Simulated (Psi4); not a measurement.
**B3LYP/6-31G(d) (spherical functions) run of VF5 (SMILES [F][V]([F])([F])([F])[F])**

Aim: the energy change on altering one bond length of VF5 at B3LYP/6-31G* (spherical functions), from 2 runs. 

The results are computed with Psi4 1.11.

6 further runs of the same task are left out: 5 that didn't finish, 1 set aside as unsound or not needed.

### 1 Starting point

VF5 has 6 atoms, charge 0, and is taken as a singlet. As SMILES, `[F][V]([F])([F])([F])[F]`. Geometry: relaxed at PBE0-D4/def2-TZVP.

Bond lengths: F1–V2 1.734 Å, V2–F3 1.695 Å, V2–F4 1.695 Å, V2–F5 1.734 Å, V2–F6 1.695 Å. Angles: F1–V2–F3 90.0°, F1–V2–F4 90.0°, F1–V2–F5 180.0°, F1–V2–F6 90.0°, F3–V2–F4 120.0°, F3–V2–F5 90.0°, F3–V2–F6 120.0°, F4–V2–F5 90.0°, F4–V2–F6 120.0°, F5–V2–F6 90.0°.

### 2 Energy and gradient at B3LYP/6-31G(d) (spherical functions)

Input file run.py:

```python
import psi4

psi4.set_memory(2200000000)
psi4.set_num_threads(1)
psi4.set_output_file('psi4.out', False)

m = psi4.geometry("""
0 1
F
V 1 1.734246
F 2 1.695436 1 89.99473
F 2 1.695439 3 120.01849 1 -89.99161
F 2 1.734242 3 89.99496 1 -179.98409
F 2 1.695388 3 119.99027 1 90.00781
symmetry c1
""")

psi4.set_options({
    'basis': '6-31G*',
    'puream': True,
    'e_convergence': 1e-09,
    'd_convergence': 1e-08,
    'scf_type': 'pk',
    'dft_radial_points': 99,
    'dft_spherical_points': 590,
})

energy_value, wavefunction = psi4.gradient('B3LYP', return_wfn=True)
psi4.oeprop(wavefunction, 'MAYER_INDICES', 'LOWDIN_CHARGES', 'WIBERG_LOWDIN_INDICES', title='B3LYP')
print('gradient / Eh bohr^-1')
print(energy_value.np.round(6))
print(f'energy = {wavefunction.energy():.10f} Eh')
```

Run with:

```bash
$ python run.py
```

psi4.out:

```text
[...]
  Running in c1 symmetry.
[...]
  Nuclear repulsion =  482.341104335738066
[...]
  Multiplicity = 1
[...]
  Nalpha       = 34
  Nbeta        = 34
[...]
    Number of basis functions: 104
[...]
   @RKS iter   1: -1442.96666139135959   -1.10385e+00   1.00137e-02 ADIIS/DIIS
[...]
   @RKS iter  14: -1443.32972780387036   -9.09495e-13   5.22588e-10 DIIS
[...]
    Orbital Energies [Eh]
    ---------------------
    Doubly Occupied:
       1A   -197.162568     2A    -24.755023     3A    -24.754973
       4A    -24.754959     5A    -24.722933     6A    -24.722929
       7A    -22.570044     8A    -19.072489     9A    -19.072244
      10A    -19.072243    11A     -2.867923    12A     -1.897061
      13A     -1.897059    14A     -1.893703    15A     -1.221108
      16A     -1.204366    17A     -1.204329    18A     -1.191222
      19A     -1.167665    20A     -0.550368    21A     -0.543604
      22A     -0.543585    23A     -0.531012    24A     -0.531012
      25A     -0.508245    26A     -0.482245    27A     -0.482237
      28A     -0.481246    29A     -0.463094    30A     -0.433842
      31A     -0.433487    32A     -0.433485    33A     -0.419911
      34A     -0.419876
[...]
  @RKS Final Energy: -1443.32972780387036
   => Energetics <=
    Nuclear Repulsion Energy =            482.3411043357380663
    One-Electron Energy =               -2950.3626140618653153
    Two-Electron Energy =                1103.3722857740490326
    DFT Exchange-Correlation Energy =     -78.6805038517921957
    Empirical Dispersion Energy =           0.0000000000000000
    VV10 Nonlocal Energy =                  0.0000000000000000
    Total Energy =                      -1443.3297278038703553
[...]
 Multipole Moments:
 ------------------------------------------------------------------------------------
     Multipole            Electronic (a.u.)      Nuclear  (a.u.)        Total (a.u.)
 ------------------------------------------------------------------------------------
 L = 1.  Multiply by 2.5417464519 to convert [e a0] to [Debye]
 Dipole X            :         -0.0002578            0.0000302           -0.0002276
 Dipole Y            :          0.0001838           -0.0000307            0.0001531
 Dipole Z            :          0.0000218           -0.0000053            0.0000165
 Magnitude           :                                                    0.0002748
[...]
  -Total Gradient:
     Atom            X                  Y                   Z
    ------   -----------------  -----------------  -----------------
       1       -0.000000781109    -0.000001267698    -0.001247839327
       2       -0.000004085420     0.000003070887     0.000002716338
       3       -0.000005391752     0.001736206924    -0.000000099074
       4       -0.001483601066    -0.000876869177    -0.000000686739
       5       -0.000001059477    -0.000001714619     0.001246340701
       6        0.001441411745    -0.000825730614    -0.000000400692
[...]
```

Standard output:

```text
gradient / Eh bohr^-1
[[-1.000e-06 -1.000e-06 -1.248e-03]
 [-4.000e-06  3.000e-06  3.000e-06]
 [-5.000e-06  1.736e-03 -0.000e+00]
 [-1.484e-03 -8.770e-04 -1.000e-06]
 [-1.000e-06 -2.000e-06  1.246e-03]
 [ 1.441e-03 -8.260e-04 -0.000e+00]]
energy = -1443.3297278039 Eh
```

Run time: 38 s. Hardware: 1 thread of AMD EPYC 7R43 (Zen 3), shared host; peak memory 0.87 GiB.

### 3 The distorted shape

Input file calc.py:

```python
import psi4

psi4.set_memory('2200 MB')
psi4.set_num_threads(1)
psi4.core.set_output_file('f5v.out', False)

molecule = psi4.geometry("""
F     -1.110542    -1.032364     0.983417
V     -0.459472     0.216376    -0.028693
F      1.531430    -0.721120     0.095680
F     -1.530462    -0.227974    -1.265643
F      0.191778     1.464716    -1.041173
F     -0.920032     1.382146     1.112887
units angstrom
symmetry c1
no_reorient
no_com
""")

psi4.set_options({
    'basis': '6-31G*',
    'puream': True,
    'e_convergence': 1e-09,
    'd_convergence': 1e-08,
    'scf_type': 'pk',
    'dft_radial_points': 99,
    'dft_spherical_points': 590,
})

e, wfn = psi4.gradient("b3lyp", molecule=molecule, return_wfn=True)
psi4.oeprop(wfn, "LOWDIN_CHARGES", "WIBERG_LOWDIN_INDICES", "DIPOLE")
print('gradient / Eh bohr^-1')
print(e.np.round(6))
print(f'energy = {wfn.energy():.10f} Eh')
```

Run with:

```bash
$ python calc.py
```

f5v.out:

```text
[...]
  Running in c1 symmetry.
[...]
  Nuclear repulsion =  458.770774244144718
[...]
  Multiplicity = 1
[...]
  Nalpha       = 34
  Nbeta        = 34
[...]
    Number of basis functions: 104
[...]
   @RKS iter   1: -1442.80022666422406   -1.10136e+00   1.07177e-02 ADIIS/DIIS
[...]
   @RKS iter  17: -1443.26214939468605   -8.64020e-12   7.96795e-09 DIIS
[...]
    Orbital Energies [Eh]
    ---------------------
    Doubly Occupied:
       1A   -197.192739     2A    -24.781293     3A    -24.781246
       4A    -24.750780     5A    -24.750773     6A    -24.670510
       7A    -22.594604     8A    -19.098071     9A    -19.097846
      10A    -19.096635    11A     -2.887132    12A     -1.918886
      13A     -1.914820    14A     -1.904231    15A     -1.238687
      16A     -1.227175    17A     -1.214630    18A     -1.190799
      19A     -1.098659    20A     -0.570979    21A     -0.553073
      22A     -0.552894    23A     -0.543331    24A     -0.530429
      25A     -0.514823    26A     -0.494419    27A     -0.478817
      28A     -0.462448    29A     -0.459642    30A     -0.452670
      31A     -0.442637    32A     -0.401708    33A     -0.368543
      34A     -0.364035
[...]
  @RKS Final Energy: -1443.26214939468605
   => Energetics <=
    Nuclear Repulsion Energy =            458.7707742441447181
    One-Electron Energy =               -2902.8764144579527056
    Two-Electron Energy =                1079.4248397240583017
    DFT Exchange-Correlation Energy =     -78.5813489049364193
    Empirical Dispersion Energy =           0.0000000000000000
    VV10 Nonlocal Energy =                  0.0000000000000000
    Total Energy =                      -1443.2621493946860483
[...]
  -Total Gradient:
     Atom            X                  Y                   Z
    ------   -----------------  -----------------  -----------------
       1       -0.013344194199    -0.005554937595     0.007173665661
       2       -0.062492619677     0.029439152132    -0.003894200083
       3        0.081868075072    -0.038549119506     0.005116747540
       4       -0.002648635059    -0.003024152033    -0.005432190764
       5       -0.003434344972     0.013445769001    -0.008231099023
       6        0.000101291745     0.004219931418     0.005270161363
[...]
 Multipole Moments:
 ------------------------------------------------------------------------------------
     Multipole            Electronic (a.u.)      Nuclear  (a.u.)        Total (a.u.)
 ------------------------------------------------------------------------------------
 L = 1.  Multiply by 2.5417464519 to convert [e a0] to [Debye]
 Dipole X            :         50.5129611          -51.2272778           -0.7143168
 Dipole Y            :        -23.7863874           24.1228907            0.3365032
 Dipole Z            :          3.1556335           -3.2001132           -0.0444797
 Magnitude           :                                                    0.7908611
[...]
```

On the terminal:

```text
gradient / Eh bohr^-1
[[-0.013344 -0.005555  0.007174]
 [-0.062493  0.029439 -0.003894]
 [ 0.081868 -0.038549  0.005117]
 [-0.002649 -0.003024 -0.005432]
 [-0.003434  0.013446 -0.008231]
 [ 0.000101  0.00422   0.00527 ]]
energy = -1443.2621493947 Eh
```

Wall time 41 s (1 thread of AMD EPYC 7R43 (Zen 3), shared host); peak memory 0.84 GiB.

### 4 What came out

At B3LYP/6-31G* (spherical functions):

| quantity | value |
| --- | --- |
| first shape: total energy | -1443.32973 Eh |
| first shape: dipole moment | 0.00 D |
| first shape: HOMO energy | -11.43 eV |
| first shape: LUMO energy | -5.55 eV |
| first shape: HOMO–LUMO gap | 5.87 eV |
| first shape: largest force on an atom | 0.089 eV/Å |
| distorted shape: total energy | -1443.26215 Eh |
| distorted shape: dipole moment | 2.01 D |
| distorted shape: HOMO energy | -9.91 eV |
| distorted shape: LUMO energy | -6.33 eV |
| distorted shape: HOMO–LUMO gap | 3.57 eV |
| distorted shape: largest force on an atom | 4.661 eV/Å |
| energy change with the V2–F3 bond stretched from 1.695 to 2.204 Å | 1.839 eV |

With the V2–F3 bond stretched from 1.695 to 2.204 Å the energy rises by 1.84 eV (177 kJ/mol). The first shape isn't relaxed at this level, so the change isn't measured from a minimum.
